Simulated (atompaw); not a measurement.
# Pseudopotential generation for niobium: PAW (atompaw), LDA (PW92)

Do these settings give a usable potential? It is generated, then checked for scattering, ghosts and hardness.

Program: atompaw 4.2.0.5. Reference atom: LDA (PW92), scalar-relativistic, spherical and spin-unpolarised. All values are calculated.

## (1) The atom and the settings

The settings as typed:

| Quantity | Value |
| --- | --- |
| element | niobium (Nb, Z = 41) |
| type | PAW |
| frozen core | [Kr] |
| valence charge | 5 |
| reference configuration | 4d4 5s1 5p0 |
| partial waves | 5s (bound): rc 2.75 bohr; 5s channel at 0.7 Ry: rc 2.95 bohr; 5p (bound, empty): rc 2.95 bohr; 5p channel at 0.65 Ry: rc 2.95 bohr; 4d (bound): rc 2.95 bohr; 4d channel at 0.7 Ry: rc 2.95 bohr |
| local potential | troulliermartins scheme with l = 3 at 0 Ry, radius 2.55 bohr |
| core correction | smooth core density matched at 2.05 bohr |
| augmentation charge | besselshape compensation charge, radius 2.80 bohr; PAW radius 2.95 bohr; waves and projectors: custom polynom2 7 10 vanderbiltortho |

The nodes and maxima of the atom's own shells, from an earlier all-electron run, set the scale for the radii.

All-electron outer shells of the reference configuration (LDA (PW92), scalar-relativistic, ld1.x):

```
shell  level (eV)  outermost node (bohr)  outermost maximum (bohr)
   4s      -58.46                   0.53                      1.02
   4p      -34.61                   0.54                      1.12
   5s       -4.19                   1.40                      3.04
   4d       -3.21                   0.55                      1.51
   5p       -1.22                   1.62                      4.21
```

## (2) The generation run

Nb.input

```
Nb 41
LDA-PW scalarrelativistic loggrid 1500 logderivrange -2 5 176
5 5 4 0 0 0
5 0 1
5 1 0
4 2 4
0 0 0
c
c
c
c
v
c
c
c
v
c
v
2
2.95 2.80 2.55 2.05
y
0.7
n
y
0.65
n
y
0.7
n
custom polynom2 7 10 vanderbiltortho besselshape
3 0 troulliermartins
2.75
2.95
2.95
2.95
2.95
2.95
PWSCFOUT
UPFDX 0.0125d0 UPFXMIN -7.d0 UPFZMESH 41.d0
END
```

On the command line:

```console
$ atompaw < Nb.input > Nb.log
```

Output in the file Nb (summary file):

```text
 Completed calculations for Nb (AE)

 Exchange-correlation type: LDA, Perdew-Wang correlation

 Radial integration grid is logarithmic 
 r0 =   2.0915511E-04 h =   8.5753594E-03   n =      1500 rmax =   8.0000000E+01

 Scalar relativistic calculation

 AEatom converged in  38 iterations
   nz     =  41.00
   delta  =       6.626581777208E-17

 All Electron Orbital energies:         
  n  l      occupancy      energy
  1  0      2.0000000E+00 -1.3804397E+03
  2  0      2.0000000E+00 -1.9313598E+02
  3  0      2.0000000E+00 -3.2180924E+01
  4  0      2.0000000E+00 -4.2970001E+00
  5  0      1.0000000E+00 -3.0832120E-01
  2  1      6.0000000E+00 -1.7258868E+02
  3  1      6.0000000E+00 -2.5465117E+01
  4  1      6.0000000E+00 -2.5438966E+00
  5  1      0.0000000E+00 -8.9720328E-02
  3  2      1.0000000E+01 -1.4449071E+01
  4  2      4.0000000E+00 -2.3575093E-01

 Total energy
   Total                    :    -7631.09203485092075

 ---
 Completed calculations for Nb (SC)

 Exchange-correlation type: LDA, Perdew-Wang correlation

 Radial integration grid is logarithmic 
 r0 =   2.0915511E-04 h =   8.5753594E-03   n =      1500 rmax =   8.0000000E+01

 Scalar relativistic calculation

 SCatom converged in   1 iterations
   nz     =  41.00
   delta  =       4.976955699565E-17

 Valence Electron Orbital energies:         
  n  l      occupancy      energy
   5  0      1.0000000E+00 -3.0832120E-01
   5  1      0.0000000E+00 -8.9720328E-02
   4  2      4.0000000E+00 -2.3575093E-01

 Total energy
   Total                    :    -7631.09203485192847
   Valence                  :     -234.30386070582273

 PAW parameters: 
       lmax =            2
         rc =    2.9713632781420891     
        irc =         1116
   rc_shape =    2.8223362261513758     
    rc_vloc =    2.5682602062665714     
    rc_core =    2.0549448743785277     
   Vloc: Norm-conserving Troullier-Martins with l= 3;e=   0.0000E+00
   Projector type: improved polynomial pseudization + Vanderbilt ortho.
   Bessel compensation charge shape zeroed at   2.8223E+00

 Number of basis functions     6
 No.   n  nodes  l      Energy         Cp coeff         Occ
  1    5    4    0   -0.3083212E+00  0.1170056E+03  0.1000000E+01
  2  999    5    0    0.7000000E+00  0.5175395E+01  0.0000000E+00
  3    5    3    1   -0.8972033E-01  0.5547855E+03  0.0000000E+00
  4  999    4    1    0.6500000E+00  0.3800350E+02  0.0000000E+00
  5    4    1    2   -0.2357509E+00  0.4157243E+01  0.4000000E+01
  6  999    2    2    0.7000000E+00 -0.2538256E+01  0.0000000E+00

 Eigenvalues of overlap operator (in the basis of projectors):
    1        1.44870104E-01
    2        8.89316923E-01
    3        3.59859970E+00
    4        2.19445797E+02
    5        2.92448851E+03
    6        4.50306323E+03

 Orbital leakage outside PAW augmentation regions
   orb  is_core?  %out_of_sphere
   1 0    T           0.00
   2 0    T          -0.00
   3 0    T           0.00
   4 0    T           0.09
   5 0    F          67.18
   2 1    T          -0.00
   3 1    T           0.00
   4 1    T           0.55
   5 1    F          89.39
   3 2    T           0.00
   4 2    F          20.42

 Summary of PAW energies
   Total valence energy     :   -234.30390419977883
   Smooth energy            :      0.11097890087424
   One center               :   -234.41488310065307
   Smooth kinetic           :      2.63110420320518
   Vloc energy              :     -0.37105405749011
   Smooth exch-corr         :     -5.16346552579772
   One-center xc            :   -223.93593035724697
```

Wall time 7.3 s (1 thread of Intel Xeon Platinum 8488C, shared host).

All-electron and pseudo partial waves u(r) = r·R(r), from the program's wave files:

```tsv
r (bohr)	5p AE	5p PS
0.113	-0.0554	0.0006
0.227	0.0681	0.0024
0.340	0.1071	0.0054
0.454	0.0559	0.0097
0.567	-0.0262	0.0151
0.681	-0.1019	0.0219
0.794	-0.1539	0.0299
0.908	-0.1802	0.0392
1.021	-0.1830	0.0498
1.135	-0.1675	0.0618
1.248	-0.1389	0.0750
1.362	-0.1015	0.0897
1.475	-0.0592	0.1056
1.588	-0.0145	0.1228
1.702	0.0312	0.1415
1.815	0.0756	0.1612
1.929	0.1187	0.1823
2.042	0.1591	0.2043
2.156	0.1971	0.2274
2.269	0.2321	0.2509
2.383	0.2645	0.2749
2.496	0.2937	0.2987
2.610	0.3203	0.3223
2.723	0.3441	0.3446
2.837	0.3654	0.3655
2.950	0.3842	0.3842
```

## (3) Logarithmic derivatives

Taken from the files of the generation run. The phase is arctan(r·u′/u) with u = r·R, unwrapped, with energies in Ry. A pole is an energy at which the radial function vanishes at the test radius. The pseudo phase is shifted by a multiple of π to meet the all-electron one at the reference energy. Levels narrower than the energy grid can be missing from the poles. The last column is the largest difference on the grid between −1 and +1 Ry.

| channel | radius (bohr) | reference (Ry) | poles AE | poles PS | window around the reference with phases within 0.05 rad (Ry) | largest difference near zero (rad) |
| --- | --- | --- | --- | --- | --- | --- |
| s | 2.97 | -0.31 | 1.65 | 1.64 | -2.0 to 3.8 | 0.000 |
| p | 2.97 | -0.09 | 2.66 | 0.14, 2.76 | below 0.1 | 3.142 |
| d | 2.97 | -0.24 | 0.14, 4.58 | 0.14 | below 1.8 | 0.001 |

Phases (rad) along the scan:

```tsv
E (Ry)	p AE	p PS	s AE	s PS
-2.00	1.355	1.327	1.275	1.341
-1.52	1.301	1.288	1.204	1.206
-1.04	1.234	1.228	1.062	1.062
-0.56	1.119	1.117	0.659	0.659
-0.08	0.852	0.852	-0.554	-0.554
0.40	-0.004	-3.144	-1.228	-1.228
0.88	-1.002	-4.143	-1.433	-1.433
1.36	-1.325	-4.463	-1.531	-1.531
1.84	-1.458	-4.593	-1.594	-1.595
2.32	-1.532	-4.665	-1.646	-1.647
2.80	-1.585	-4.716	-1.698	-1.702
3.28	-1.630	-4.760	-1.762	-1.774
3.76	-1.676	-4.807	-1.863	-1.909
4.24	-1.730	-4.876	-2.080	-2.348
4.72	-1.812	-5.044	-2.820	-3.922
```

## (4) Cutoff and ghost test in a Bessel basis

This step uses the generator's waves and projectors in a separate script. Basis: spherical Bessel functions vanishing at 20 bohr, q² up to the cutoff; potential fixed at the reference.

All-electron valence levels (Ry): 5s -0.3083, 5p -0.0897, 4d -0.2358. The lowest levels of each channel (Ry) by cutoff; the last column sums, over occupied levels, occupation times the distance from the level at 400 Ry. A positive value at high cutoff is not a bound level.

```tsv
cutoff (Ry)	s #1	s #2	p #1	d #1	f #1	Σ f·Δε (mRy)
8	-0.6636	-0.3070	-0.0896	-0.2177	0.1043	73.7
10	-1.3181	-0.3081	-0.0896	-0.2275	0.1043	33.3
15	-1.8967	-0.3082	-0.0897	-0.2337	0.1043	8.2
18	-2.0017	-0.3083	-0.0897	-0.2341	0.1043	6.8
25	-2.0212	-0.3083	-0.0897	-0.2352	0.1043	2.0
30	-2.0216	-0.3083	-0.0897	-0.2353	0.1043	1.8
35	-2.0217	-0.3083	-0.0897	-0.2356	0.1043	0.8
40	-2.0220	-0.3083	-0.0897	-0.2356	0.1043	0.6
45	-2.0222	-0.3083	-0.0897	-0.2356	0.1043	0.5
400	-2.0224	-0.3083	-0.0897	-0.2357	0.1043	0.0
```

The sum stays within 10 mRy from 15 Ry and within 1 mRy from 35 Ry. The sum leaves out empty levels, which can need more. Ghost test: ghost state, bound below the all-electron valence or empty levels of the same l: s at -27.5 eV.

## (5) Summary of results

```
                                                quantity                      value
               cutoffs for 10 and 1 mRy, occupied levels            15 Ry and 35 Ry
                                            bound ghosts             s at -27.52 eV
largest phase difference near zero energy, channels read                  3.142 rad
         lowest eigenvalue of the overlap (Bessel basis)                  0.314 (s)
        share of valence orbitals outside the PAW sphere  5s 67 %, 5p 89 %, 4d 20 %
                                                UPF file                    written
```

In words: A bound ghost (s) makes it unfit for use: electrons can fall into a state that the atom doesn't have. It counts as soft on the atom at that tolerance, with 15 Ry needed at the looser tolerance. The slowest occupied level is 4d: taken alone it needs 21 Ry to come within 1 mRy, against 10 Ry for 5s. Near zero energy the largest phase difference among the channels read is 3.14 rad, in the p channel. A step near π is an extra or missing state, not a misfit of shape. The pseudo curves have a pole with no partner nearby in the atom's: p at 0.14 Ry. At positive energy that is a spurious or a displaced resonance. All of this concerns the isolated atom, not yet a solid.
